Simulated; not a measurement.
# Ba: a trial structure relaxed

Where does Ba go from the start given, trigonal selenium type (P3_121, No. 152)?

Computed with an electronic-structure code (DFT r2SCAN, scalar-relativistic, plane waves, PAW, unless a step's input says otherwise).

### 1 The starting structure

It takes space group P3_121 (No. 152, trigonal). Conventional cell: a = 5.872 Å, b = 5.872 Å, c = 6.662 Å, α = 90.00°, β = 90.00°, γ = 120.00°. Ba (site symmetry 2) has 2 Ba at 3.19 Å as nearest neighbours.

Coordinates:

```
CELL_PARAMETERS angstrom
5.87175 0.00000 0.00000
-2.93587 5.08508 0.00000
0.00000 0.00000 6.66170
ATOMIC_POSITIONS crystal
Ba 0.22540 0.00000 0.33333
Ba 0.00000 0.22540 0.66667
Ba 0.77460 0.77460 0.00000
```

### 2 Probe: one point at the start

Input file input.yaml:

```yaml
crystal:
  lattice:
    - [5.871749404, 0.0, 0.0]
    - [-2.9358747021, 5.0850841486, 0.0]
    - [0.0, 0.0, 6.6616962549]
  atoms:
    - { symbol: Ba, position: [0.2254, 0.0, 0.3333333333] }
    - { symbol: Ba, position: [0.0, 0.2254, 0.6666666667] }
    - { symbol: Ba, position: [0.7746, 0.7746, 0.0] }
basis:
  ecutwfc: 500
kpoints:
  mp_grid: { grid: [6, 6, 4] }
hamiltonian:
  xc: r2scan
scf:
  occupations: { method: gaussian, width: 0.1 }
  lower_state_search: "off"
output:
  forces: true
  stress: true
  eigenvalues: true
```

The program printed (excerpt; [...] marks lines left out):

```text
Warning: RAYON_NUM_THREADS=1 ignored (pool sized by the plan → 1); use --threads N
[...]
Pseudopotentials: kind: paw
Pseudopotential: Ba, paw, valence charge 10, recommended cutoff 500 eV (meta_gga), Ba.paw
Functional definition: r2SCAN
[...]
Crystal: 3 atoms, lattice volume = 198.907 Å³
Basis set: ecut = 500 eV, 5041 PW (Γ), exchange–correlation on 180×180×200 points (64 copies of the dense FFT grid, shifted against one another)
Bands: 19, of which v1, the nominal top of the filled ones, is band 15 counted from 1 (14 counted from 0)
Symmetry: 6 space group operations
Space group: P3121 (ITA 152), of the structure as read, at distance tolerance 5.8e-5 Å
k-points: 24 of 144 (time reversal used)
[...]
SCF iter   1: F=-17891.202283 eV  HF=-17890.999817 eV  |F-HF|=2.02e-1  |Δ(HF+E_count)|=         —  Δρ=4.73e-3  dr2=7.82e-2  dr2_τ=7.61e-3  ethr=1.77e-3  ⟨swp⟩=8.0  Hψ=3136  notcnv=0
[...]
SCF iter   7: F=-17891.244530 eV  HF=-17891.244530 eV  |F-HF|=3.37e-8  |Δ(HF+E_count)|=   6.72e-7  Δρ=4.09e-6  dr2=7.82e-8  dr2_τ=1.04e-9  ethr=3.33e-10  ⟨swp⟩=5.8  Hψ=2721  notcnv=0
[...]
SCF converged after 7 iterations
Free energy (F): -17891.244530 eV
[...]
E sigma→0 (E₀):  -17891.237860 eV
Entropy (-TS):   -0.013341 eV (-4.447 meV/atom)
Fermi energy:    5.134509 eV
[...]
--- Forces (eV/Å), atoms counted from 1 ---
  atom   1  Ba     1.66237940     0.00000000     0.00000000
  atom   2  Ba    -0.83118970     1.43966279    -0.00000000
  atom   3  Ba    -0.83118970    -1.43966279    -0.00000000
[...]
--- Stress (GPa, compression-positive) ---
       -0.915963       0.000000      -0.000000
        0.000000      -0.915963      -0.000000
       -0.000000      -0.000000       1.583247
  P = ⅓ Tr σ = -0.0829 GPa (-0.829 kbar)
--- Band table (eV; the first three rows and the last of 24) ---
  k-point 0: bands = ["-25.2363", "-24.8134", "-24.8134", "-10.7712", "-10.7712", "-10.4074", "-9.7017", "-9.7017", "-9.5738", "-9.0785", "-9.0785", "-8.9020", "2.9621", "4.7927", "4.7927", "5.4634", "5.7396", "5.7396", "6.3363"]
[...]
```

Wall time 10 s (1 thread of an x86-64 CPU, shared host); peak memory 0.84 GiB.

Read-out: pressure -0.1 GPa, largest force 1.66 eV/Å, gap on this mesh none (metal). Stress or forces are large, so a loose relaxation on a coarse mesh comes first.

### 3 A loose first relaxation

input.yaml, as its differences from that of step 2:

```diff
@@ -12,3 +12,3 @@
 kpoints:
-  mp_grid: { grid: [6, 6, 4] }
+  mp_grid: { grid: [3, 3, 4] }
 hamiltonian:
@@ -22 +22,6 @@
   eigenvalues: true
+relax:
+  adjacent_minimum: "off"
+  f_tol: 0.04
+  max_steps: 70
+  cell: { stress_tol: 0.4 }
```

The program printed:

```text
Warning: RAYON_NUM_THREADS=1 ignored (pool sized by the plan → 1); use --threads N
Engine: dft, x86_64-unknown-linux-gnu
Pseudopotentials: kind: paw
Pseudopotential: Ba, paw, valence charge 10, recommended cutoff 500 eV (meta_gga), Ba.paw
Functional definition: r2SCAN
  parameter k0 = 0.174
  parameter k1 = 0.065
  parameter a1 = 4.9479
  exchange = r2scan_x(k0 = k0, k1 = k1, a1 = a1)
  correlation = r2scan_c
Crystal: 3 atoms, lattice volume = 198.907 Å³
Basis set: ecut = 500 eV, 5041 PW (Γ), exchange–correlation on 180×180×200 points (64 copies of the dense FFT grid, shifted against one another)
Bands: 19, of which v1, the nominal top of the filled ones, is band 15 counted from 1 (14 counted from 0)
Symmetry: 6 space group operations
Space group: P3121 (ITA 152), of the structure as read, at distance tolerance 5.8e-5 Å
k-points: 10 of 36 (time reversal used)
Non-local potential: Ba, projectors of the file, l = 0: 3, l = 1: 2, l = 2: 2, l = 3: 2
PAW form: soft (Blöchl's): semilocal exchange-correlation on the pseudo side does not see the compensation charge
PAW frozen core: Ba, regenerated for the run's functional (the file was generated under x = pbe(κ = 0.804, μ = 0.2195149727645171), c = pbe(β = 0.06672455060314922))
PAW one-centre angular grid: Ba, 302 points (default); XC on 160 Gauss nodes
Initial density: superposition of atomic densities (neutral atoms: chi_scale 0, normalization atom), corrected by the library's trained network
Initial wavefunctions: pseudopotential atomic-orbital guess
Functional: x = r2scan, c = r2scan; τ floored in thin density (d = 2e-4 eV/Å³)
SCF iter   1: F=-17891.151532 eV  HF=-17890.940591 eV  |F-HF|=2.11e-1  |Δ(HF+E_count)|=         —  Δρ=4.91e-3  dr2=8.07e-2  dr2_τ=7.82e-3  ethr=1.77e-3  ⟨swp⟩=7.7  Hψ=1291  notcnv=0
preconditioner: auto → Kerker (q_TF=auto, 1.991 Å⁻¹)  [metal: Δε(μ)=0.038 eV  Ē_g=1.382 eV  σ=0.100 eV  W_gap=0.21  n_scr=22 (ndim 8)  ℏωp=6.4 eV  f_vac=0.000  D(μ)=4.57/eV (n_scr^D=22)]
SCF iter   2: F=-17891.184008 eV  HF=-17891.182516 eV  |F-HF|=1.49e-3  |Δ(HF+E_count)|=   2.42e-1  Δρ=3.36e-3  dr2=4.34e-2  dr2_τ=7.44e-4  ethr=2.69e-4  ⟨swp⟩=2.2  Hψ=472  notcnv=0
SCF iter   3: F=-17891.192094 eV  HF=-17891.191365 eV  |F-HF|=7.29e-4  |Δ(HF+E_count)|=   8.85e-3  Δρ=8.92e-4  dr2=4.30e-3  dr2_τ=9.54e-5  ethr=1.45e-4  ⟨swp⟩=2.0  Hψ=390  notcnv=0
SCF iter   4: F=-17891.192641 eV  HF=-17891.192693 eV  |F-HF|=5.24e-5  |Δ(HF+E_count)|=   1.33e-3  Δρ=2.77e-4  dr2=4.04e-4  dr2_τ=6.02e-6  ethr=1.43e-5  ⟨swp⟩=3.0  Hψ=375  notcnv=0
SCF iter   5: F=-17891.192695 eV  HF=-17891.192700 eV  |F-HF|=5.20e-6  |Δ(HF+E_count)|=   6.50e-6  Δρ=8.13e-5  dr2=4.82e-5  dr2_τ=4.52e-7  ethr=1.35e-6  ⟨swp⟩=2.3  Hψ=288  notcnv=0
SCF iter   6: F=-17891.192615 eV  HF=-17891.192615 eV  |F-HF|=3.45e-7  |Δ(HF+E_count)|=   8.51e-5  Δρ=2.21e-5  dr2=2.90e-6  dr2_τ=3.38e-8  ethr=1.61e-7  ⟨swp⟩=3.0  Hψ=320  notcnv=0
SCF iter   7: F=-17891.192616 eV  HF=-17891.192616 eV  |F-HF|=4.85e-8  |Δ(HF+E_count)|=   9.16e-7  Δρ=4.98e-6  dr2=1.26e-7  dr2_τ=1.53e-9  ethr=9.67e-9  ⟨swp⟩=2.9  Hψ=315  notcnv=0
SCF iter   8: F=-17891.192616 eV  HF=-17891.192616 eV  |F-HF|=7.41e-9  |Δ(HF+E_count)|=   8.03e-8  Δρ=1.76e-6  dr2=1.15e-8  dr2_τ=1.77e-10  ethr=3.33e-10  ⟨swp⟩=7.1  Hψ=962  notcnv=0
SCF 1 converged in 8 iterations: F = -17891.192616 eV  dr2 = 1.15e-8
relax step   1: F+E_penalty+E_count = -17891.19261586 eV  Δ(F+E_penalty+E_count) = +0.000e0 eV  max|allowed force component| = 1.632e0 eV/Å  Δτ_max = 0.0000 Å  P = -0.150 GPa  Ω = 198.907 Å³  (8 SCF iters, dr2 threshold 1.00e-7 eV, accepted)
Crystal: 3 atoms, lattice volume = 189.299 Å³
Basis set: ecut = 500 eV, 4813 PW (Γ), exchange–correlation on 180×180×200 points (64 copies of the dense FFT grid, shifted against one another)
Initial density: handed on by an earlier stage of this run
Initial wavefunctions: those handed on with the density
iter 1 solved again at ethr=7.59e-4 eV; its pass at ethr=3.10e-3 eV (dr2=2.28e-1 eV) is discarded
SCF iter   1: F=-17891.804121 eV  HF=-17892.186419 eV  |F-HF|=3.82e-1  |Δ(HF+E_count)|=         —  Δρ=6.95e-3  dr2=2.34e-1  dr2_τ=4.22e-1  ethr=7.59e-4  ⟨swp⟩=1.0  Hψ=1446  notcnv=0
preconditioner: auto → Kerker (q_TF=auto, 2.007 Å⁻¹)  [metal: Δε(μ)=0.088 eV  Ē_g=1.457 eV  σ=0.100 eV  W_gap=0.46  n_scr=22 (ndim 8)  ℏωp=6.6 eV  f_vac=0.000  D(μ)=4.61/eV (n_scr^D=22)]
SCF iter   2: F=-17891.962421 eV  HF=-17891.971456 eV  |F-HF|=9.03e-3  |Δ(HF+E_count)|=   2.15e-1  Δρ=4.09e-3  dr2=5.87e-2  dr2_τ=1.92e-3  ethr=7.59e-4  ⟨swp⟩=3.1  Hψ=455  notcnv=0
preconditioner: auto → Resta (q_TF=auto, 2.007 Å⁻¹)  ε∞=21.4  [insulator: Δε(μ)=0.120 eV  Ē_g=1.464 eV  σ=0.100 eV  W_gap=0.59  n_scr=22 (ndim 8)  ℏωp=6.6 eV  f_vac=0.000  D(μ)=2.86/eV (n_scr^D=20)  ε∞_Penn≈21.4]
SCF iter   3: F=-17891.975272 eV  HF=-17891.978006 eV  |F-HF|=2.73e-3  |Δ(HF+E_count)|=   6.55e-3  Δρ=1.31e-3  dr2=1.04e-2  dr2_τ=2.04e-4  ethr=1.96e-4  ⟨swp⟩=2.0  Hψ=300  notcnv=0
SCF iter   4: F=-17891.978291 eV  HF=-17891.978520 eV  |F-HF|=2.29e-4  |Δ(HF+E_count)|=   5.14e-4  Δρ=4.52e-4  dr2=9.04e-4  dr2_τ=1.79e-5  ethr=3.46e-5  ⟨swp⟩=2.8  Hψ=338  notcnv=0
SCF iter   5: F=-17891.978606 eV  HF=-17891.978608 eV  |F-HF|=1.95e-6  |Δ(HF+E_count)|=   8.82e-5  Δρ=1.21e-4  dr2=6.61e-5  dr2_τ=8.31e-7  ethr=3.01e-6  ⟨swp⟩=2.3  Hψ=355  notcnv=0
SCF iter   6: F=-17891.978532 eV  HF=-17891.978537 eV  |F-HF|=5.70e-6  |Δ(HF+E_count)|=   7.09e-5  Δρ=5.28e-5  dr2=2.03e-5  dr2_τ=1.07e-7  ethr=2.20e-7  ⟨swp⟩=2.4  Hψ=305  notcnv=0
SCF iter   7: F=-17891.978536 eV  HF=-17891.978538 eV  |F-HF|=1.10e-6  |Δ(HF+E_count)|=   9.63e-8  Δρ=2.36e-5  dr2=3.97e-6  dr2_τ=3.85e-8  ethr=6.76e-8  ⟨swp⟩=2.2  Hψ=313  notcnv=0
SCF iter   8: F=-17891.978537 eV  HF=-17891.978538 eV  |F-HF|=2.33e-7  |Δ(HF+E_count)|=   2.28e-8  Δρ=1.06e-5  dr2=7.67e-7  dr2_τ=5.69e-9  ethr=1.32e-8  ⟨swp⟩=2.0  Hψ=312  notcnv=0
SCF iter   9: F=-17891.978538 eV  HF=-17891.978538 eV  |F-HF|=1.56e-8  |Δ(HF+E_count)|=   1.50e-8  Δρ=2.83e-6  dr2=5.22e-8  dr2_τ=4.93e-10  ethr=1.00e-9  ⟨swp⟩=7.6  Hψ=990  notcnv=0
SCF 2 converged in 9 iterations: F = -17891.978538 eV  dr2 = 5.22e-8
relax step   2: F+E_penalty+E_count = -17891.97853757 eV  Δ(F+E_penalty+E_count) = -7.859e-1 eV  max|allowed force component| = 9.600e-1 eV/Å  Δτ_max = 0.1947 Å  P = -0.539 GPa  Ω = 189.299 Å³  energy of the carried Pulay correction = +6.657e-5 eV  (9 SCF iters, dr2 threshold 3.00e-7 eV, accepted)
Crystal: 3 atoms, lattice volume = 178.558 Å³
Basis set: ecut = 500 eV, 4553 PW (Γ), exchange–correlation on 180×180×200 points (64 copies of the dense FFT grid, shifted against one another)
iter 1 solved again at ethr=3.56e-4 eV; its pass at ethr=3.10e-3 eV (dr2=1.07e-1 eV) is discarded
SCF iter   1: F=-17892.281806 eV  HF=-17892.544806 eV  |F-HF|=2.63e-1  |Δ(HF+E_count)|=         —  Δρ=5.78e-3  dr2=1.11e-1  dr2_τ=4.04e-1  ethr=3.56e-4  ⟨swp⟩=1.1  Hψ=1430  notcnv=0
preconditioner: auto → Kerker (q_TF=auto, 2.027 Å⁻¹)  [metal: Δε(μ)=0.045 eV  Ē_g=1.521 eV  σ=0.100 eV  W_gap=0.24  n_scr=22 (ndim 8)  ℏωp=6.8 eV  f_vac=0.000  D(μ)=3.98/eV (n_scr^D=22)]
SCF iter   2: F=-17892.393347 eV  HF=-17892.392209 eV  |F-HF|=1.14e-3  |Δ(HF+E_count)|=   1.53e-1  Δρ=3.48e-3  dr2=2.67e-2  dr2_τ=1.54e-3  ethr=3.56e-4  ⟨swp⟩=3.3  Hψ=454  notcnv=0
SCF iter   3: F=-17892.398021 eV  HF=-17892.398350 eV  |F-HF|=3.30e-4  |Δ(HF+E_count)|=   6.14e-3  Δρ=1.09e-3  dr2=4.98e-3  dr2_τ=1.20e-4  ethr=8.89e-5  ⟨swp⟩=2.1  Hψ=300  notcnv=0
SCF iter   4: F=-17892.399233 eV  HF=-17892.399347 eV  |F-HF|=1.14e-4  |Δ(HF+E_count)|=   9.97e-4  Δρ=3.57e-4  dr2=5.29e-4  dr2_τ=1.30e-5  ethr=1.66e-5  ⟨swp⟩=2.0  Hψ=271  notcnv=0
SCF iter   5: F=-17892.399437 eV  HF=-17892.399434 eV  |F-HF|=2.20e-6  |Δ(HF+E_count)|=   8.78e-5  Δρ=1.02e-4  dr2=3.12e-5  dr2_τ=8.12e-7  ethr=1.76e-6  ⟨swp⟩=2.1  Hψ=345  notcnv=0
SCF iter   6: F=-17892.399358 eV  HF=-17892.399361 eV  |F-HF|=2.83e-6  |Δ(HF+E_count)|=   7.34e-5  Δρ=4.06e-5  dr2=1.04e-5  dr2_τ=6.47e-8  ethr=1.04e-7  ⟨swp⟩=3.0  Hψ=328  notcnv=0
SCF iter   7: F=-17892.399360 eV  HF=-17892.399361 eV  |F-HF|=8.07e-7  |Δ(HF+E_count)|=   1.06e-7  Δρ=2.11e-5  dr2=2.87e-6  dr2_τ=3.05e-8  ethr=3.47e-8  ⟨swp⟩=1.5  Hψ=237  notcnv=0
SCF iter   8: F=-17892.399361 eV  HF=-17892.399361 eV  |F-HF|=1.01e-7  |Δ(HF+E_count)|=   5.09e-8  Δρ=9.14e-6  dr2=4.73e-7  dr2_τ=5.35e-9  ethr=9.57e-9  ⟨swp⟩=2.3  Hψ=315  notcnv=0
SCF iter   9: F=-17892.399361 eV  HF=-17892.399361 eV  |F-HF|=1.46e-8  |Δ(HF+E_count)|=   3.08e-8  Δρ=2.92e-6  dr2=5.09e-8  dr2_τ=5.17e-10  ethr=1.00e-9  ⟨swp⟩=7.1  Hψ=1001  notcnv=0
SCF 3 converged in 9 iterations: F = -17892.399361 eV  dr2 = 5.09e-8
relax step   3: F+E_penalty+E_count = -17892.39936120 eV  Δ(F+E_penalty+E_count) = -4.208e-1 eV  max|allowed force component| = 4.314e-1 eV/Å  Δτ_max = 0.1949 Å  P = -0.274 GPa  Ω = 178.558 Å³  energy of the carried Pulay correction = +1.450e-4 eV  (9 SCF iters, dr2 threshold 3.00e-7 eV, accepted)
[... from here on, the SCF cycles and remarks between the steps are left out ...]
relax step   4: F+E_penalty+E_count = -17892.54781998 eV  Δ(F+E_penalty+E_count) = -1.485e-1 eV  max|allowed force component| = 6.524e-2 eV/Å  Δτ_max = 0.2000 Å  P = +0.019 GPa  Ω = 174.263 Å³  energy of the carried Pulay correction = +1.777e-4 eV  (7 SCF iters, dr2 threshold 3.00e-7 eV, accepted)
relax step   5: F+E_penalty+E_count = -17892.59693794 eV  Δ(F+E_penalty+E_count) = -4.912e-2 eV  max|allowed force component| = 2.867e-2 eV/Å  Δτ_max = 0.0634 Å  P = +0.279 GPa  Ω = 172.519 Å³  energy of the carried Pulay correction = +1.911e-4 eV  (6 SCF iters, dr2 threshold 3.00e-7 eV, accepted)
relax step   6: F+E_penalty+E_count = -17892.66318218 eV  Δ(F+E_penalty+E_count) = -6.624e-2 eV  max|allowed force component| = 7.577e-2 eV/Å  Δτ_max = 0.0253 Å  P = +0.568 GPa  Ω = 173.380 Å³  energy of the carried Pulay correction = +1.845e-4 eV  (6 SCF iters, dr2 threshold 3.00e-7 eV, accepted)
relax step   7: F+E_penalty+E_count = -17892.80302387 eV  Δ(F+E_penalty+E_count) = -1.398e-1 eV  max|allowed force component| = 1.362e-1 eV/Å  Δτ_max = 0.0106 Å  P = +0.822 GPa  Ω = 174.894 Å³  energy of the carried Pulay correction = +1.728e-4 eV  (6 SCF iters, dr2 threshold 3.00e-7 eV, accepted)
relax step   8: F+E_penalty+E_count = -17892.99958489 eV  Δ(F+E_penalty+E_count) = -1.966e-1 eV  max|allowed force component| = 1.280e-1 eV/Å  Δτ_max = 0.0091 Å  P = +0.966 GPa  Ω = 176.017 Å³  energy of the carried Pulay correction = +1.642e-4 eV  (8 SCF iters, dr2 threshold 3.00e-7 eV, accepted)
relax step   9: F+E_penalty+E_count = -17893.19455413 eV  Δ(F+E_penalty+E_count) = -1.950e-1 eV  max|allowed force component| = 1.251e-1 eV/Å  Δτ_max = 0.0060 Å  P = +1.199 GPa  Ω = 176.596 Å³  energy of the carried Pulay correction = +1.598e-4 eV  (9 SCF iters, dr2 threshold 3.00e-7 eV, accepted)
relax step  10: F+E_penalty+E_count = -17893.36069066 eV  Δ(F+E_penalty+E_count) = -1.661e-1 eV  max|allowed force component| = 3.755e-2 eV/Å  Δτ_max = 0.0516 Å  P = +0.803 GPa  Ω = 183.346 Å³  energy of the carried Pulay correction = +1.095e-4 eV  (9 SCF iters, dr2 threshold 3.00e-7 eV, accepted)
relax step  11: F+E_penalty+E_count = -17893.40524022 eV  Δ(F+E_penalty+E_count) = -4.455e-2 eV  max|allowed force component| = 2.144e-3 eV/Å  Δτ_max = 0.0109 Å  P = +0.149 GPa  Ω = 194.043 Å³  energy of the carried Pulay correction = +3.329e-5 eV  (7 SCF iters, dr2 threshold 3.00e-7 eV, accepted)
Basis set: ecut = 500 eV, 4907 PW (Γ), exchange–correlation on 216×216×144 points (64 copies of the dense FFT grid, shifted against one another)
Initial wavefunctions: pseudopotential atomic-orbital guess (no wavefunctions were taken with the density)
iter 1 solved again at ethr=7.79e-8 eV; its pass at ethr=3.10e-3 eV (dr2=2.34e-5 eV) is discarded
SCF iter   1: F=-17893.407835 eV  HF=-17893.407770 eV  |F-HF|=6.53e-5  |Δ(HF+E_count)|=         —  Δρ=1.78e-4  dr2=7.00e-6  dr2_τ=2.53e-5  ethr=7.79e-8  ⟨swp⟩=5.1  Hψ=1908  notcnv=0
preconditioner: auto → Resta (q_TF=auto, 1.999 Å⁻¹)  ε∞=19.6  [insulator: Δε(μ)=0.132 eV  Ē_g=1.513 eV  σ=0.100 eV  W_gap=0.62  n_scr=26 (ndim 8)  ℏωp=6.5 eV  f_vac=0.000  D(μ)=2.64/eV (n_scr^D=8)  ε∞_Penn≈19.6]
SCF iter   2: F=-17893.407838 eV  HF=-17893.407825 eV  |F-HF|=1.34e-5  |Δ(HF+E_count)|=   5.48e-5  Δρ=9.55e-5  dr2=2.01e-6  dr2_τ=4.39e-6  ethr=2.33e-8  ⟨swp⟩=2.0  Hψ=380  notcnv=0
SCF iter   3: F=-17893.407833 eV  HF=-17893.407833 eV  |F-HF|=1.00e-7  |Δ(HF+E_count)|=   7.90e-6  Δρ=3.20e-6  dr2=1.16e-8  dr2_τ=4.01e-9  ethr=6.71e-9  ⟨swp⟩=2.0  Hψ=340  notcnv=0
SCF iter   4: F=-17893.407833 eV  HF=-17893.407833 eV  |F-HF|=1.38e-9  |Δ(HF+E_count)|=   1.15e-7  Δρ=6.32e-7  dr2=9.98e-10  dr2_τ=1.26e-10  ethr=6.40e-12  ⟨swp⟩=7.4  Hψ=1025  notcnv=0
SCF 12 converged in 4 iterations: F = -17893.407833 eV  dr2 = 9.98e-10
relax step  12: F+E_penalty+E_count = -17893.40783264 eV  Δ(F+E_penalty+E_count) = -2.592e-3 eV  max|allowed force component| = 2.077e-3 eV/Å  Δτ_max = 0.0000 Å  P = +0.171 GPa  Ω = 194.043 Å³  stress off target by 2.24e-1 GPa  SCF on the basis re-selected at this cell (its energy is not comparable with the rows above)  (4 SCF iters)
basis re-selected at this cell: Δ(F+E_penalty+E_count) = -2.592e-3 eV, ΔP = +0.022 GPa vs the last step (what re-selecting the basis moved, of the pressure what is left beyond the Pulay correction that the steps carried, after the strain that the cell walked since its last selection, with what the two solves' SCF thresholds leave and, on support functions, any second-order correction that the steps lacked; it is no measure of the basis error at this ecutwfc). The dense FFT grid was sized anew with the basis: this SCF ran on 54×54×36 points, the steps before it on 45×45×50, so part of this shift can come from that change (see relax.cell in the input reference). This SCF's stress stands 2.24e-1 GPa from its target on what of the cell is left free (relax.cell.stress_tol is 4.00e-1 GPa) and its largest allowed force component is 2.08e-3 eV/Å (relax.f_tol is 4.00e-2 eV/Å): within both
SCF converged after 4 iterations
Free energy (F): -17893.407833 eV
Harris-Foulkes:  -17893.407833 eV  (|F-HF|=1.38e-9)
Internal energy: -17893.394658 eV  (E = F + TS)
E sigma→0 (E₀):  -17893.401245 eV
Entropy (-TS):   -0.013175 eV (-4.392 meV/atom)
Fermi energy:    5.649370 eV
--- Per-component energies (eV) ---
  E_band       = -277.212125
  E_kinetic    = 498.497884
  E_local      = -1146.557414  (includes V_loc(G=0)·N_el)
  E_nonlocal   = 167.409460
  E_hartree    = 360.879616
  E_xc         = -464.921754
  E_vxc        = -433.978061  (∫ρ·V_xc dr)
  E_paw        = -15754.748071  (= ΣΔE_a)
  E_vpaw       = -105.901486  (= ΣTr[D̂ρ^β])
  E_aug_tail   = -0.000002  (compensation charges beyond the density's cutoff)
  E_vtau       = 21.559053  (kinetic-family band-sum trace: ∫τ·v_τ [+ j·A + Jᵃ·Aᵃ] dr)
  E_ewald      = -1554.165624
  E_core_change = 0.211248  (= ΣΔE_core)
  E_smearing   = -0.013175  (= −TS)
  E_closure    = 0.000000  (closes the sum)
  Σ components = -17893.407833   (vs F -17893.407833, Δ=0.00e0)
--- Forces (eV/Å), atoms counted from 1 ---
  atom   1  Ba     0.00207714     0.00000000    -0.00000000
  atom   2  Ba    -0.00103857     0.00179886     0.00000000
  atom   3  Ba    -0.00103857    -0.00179886    -0.00000000
  max |Σ_I F_I| component: 4.34e-19 eV/Å
--- Stress (GPa, compression-positive) ---
        0.224484       0.000000      -0.000000
        0.000000       0.224484       0.000000
       -0.000000       0.000000       0.064267
  P = ⅓ Tr σ = 0.1711 GPa (1.711 kbar)
--- Band table (eV; the first three rows and the last of 10) ---
  k-point 0: bands = ["-24.2312", "-24.1817", "-24.1817", "-9.0981", "-9.0975", "-9.0975", "-9.0970", "-8.8629", "-8.8629", "-8.8037", "-8.7899", "-8.7899", "2.8621", "5.9642", "5.9642", "6.2242", "6.2247", "6.2247", "6.2252"]
  k-point 1: bands = ["-24.2175", "-24.1861", "-24.1680", "-9.1096", "-9.1096", "-9.0151", "-9.0151", "-9.0104", "-8.9608", "-8.9570", "-8.8147", "-8.8147", "3.5826", "5.5583", "5.5583", "6.2097", "6.2853", "6.2853", "7.1323"]
  k-point 2: bands = ["-24.1949", "-24.1949", "-24.1587", "-9.1199", "-9.1199", "-9.0995", "-9.0995", "-9.0715", "-8.8973", "-8.8970", "-8.8970", "-8.8967", "5.1293", "5.1293", "5.1942", "5.1942", "6.3804", "6.3812", "6.3812"]
  k-point 9: bands = ["-24.1829", "-24.1829", "-24.1828", "-9.1913", "-9.1913", "-9.1911", "-8.9653", "-8.9652", "-8.9652", "-8.8751", "-8.8751", "-8.8749", "5.2610", "5.2610", "5.2614", "6.2332", "6.2332", "6.2334", "7.0908"]
--- Relaxed structure (11 steps of the walk, 11 accepted, 1 SCFs on fresh bases) ---
  F+E_penalty+E_count = -17893.40783264 eV   max|allowed force component| = 2.077e-3 eV/Å   (the final SCF, on the basis selected at the relaxed cell)
  cell:  # Å, volume = 194.0431 Å³
    - [7.108183427585022, 6.989258939920034e-11, 4.601044628745436e-18]
    - [-3.55409171385304, 6.155867423013229, -5.42043771728792e-18]
    - [5.220039150692709e-18, -4.0872339862516086e-18, 4.434558266833479]
  atoms:
    - { symbol: Ba, position: [0.33321123569964917, -5.825851560871201e-18, 0.33333333333333326] }
    - { symbol: Ba, position: [2.748731452965116e-17, 0.33321123569964917, 0.6666666666666665] }
    - { symbol: Ba, position: [0.6667887643003507, 0.6667887643003507, -4.772344564246114e-18] }
```

Wall time 89 s (1 thread of an x86-64 CPU, shared host); peak memory 0.84 GiB.

Step by step:

| step | E - E(step 1) (eV/cell) | largest force component (eV/Å) | pressure (GPa) | volume (Å³) |
| --- | --- | --- | --- | --- |
| 1 | 0.0000 | 1.6323 | -0.15 | 198.91 |
| 2 | -0.7859 | 0.9600 | -0.54 | 189.30 |
| 3 | -1.2067 | 0.4314 | -0.27 | 178.56 |
| 4 | -1.3552 | 0.0652 | 0.02 | 174.26 |
| 5 | -1.4043 | 0.0287 | 0.28 | 172.52 |
| 6 | -1.4706 | 0.0758 | 0.57 | 173.38 |
| 7 | -1.6104 | 0.1362 | 0.82 | 174.89 |
| 8 | -1.8070 | 0.1280 | 0.97 | 176.02 |
| 9 | -2.0019 | 0.1251 | 1.20 | 176.60 |
| 10 | -2.1681 | 0.0376 | 0.80 | 183.35 |
| 11 | -2.2126 | 0.0021 | 0.15 | 194.04 |
| 12 | -2.2152 | 0.0021 | 0.17 | 194.04 |

Step 1 is the start. Step 12 repeats the geometry before it on a plane-wave basis chosen anew for that cell, so its energy need not be comparable with the rows above.

|  | before | after | change |
| --- | --- | --- | --- |
| a (Å) | 5.872 | 7.108 | +21.1 % |
| b (Å) | 5.872 | 7.108 | +21.1 % |
| c (Å) | 6.662 | 4.435 | -33.4 % |
| volume (Å³/atom) | 66.30 | 64.68 | -2.4 % |
| shortest distance (Å) | 3.192 | 4.361 | +36.6 % |
| space group (0.01 Å) | P3_121 | R-3m | changed |

The run keeps the 6 symmetry operations of the start, so it could not have lowered the symmetry.

[end of part 1 of 2]
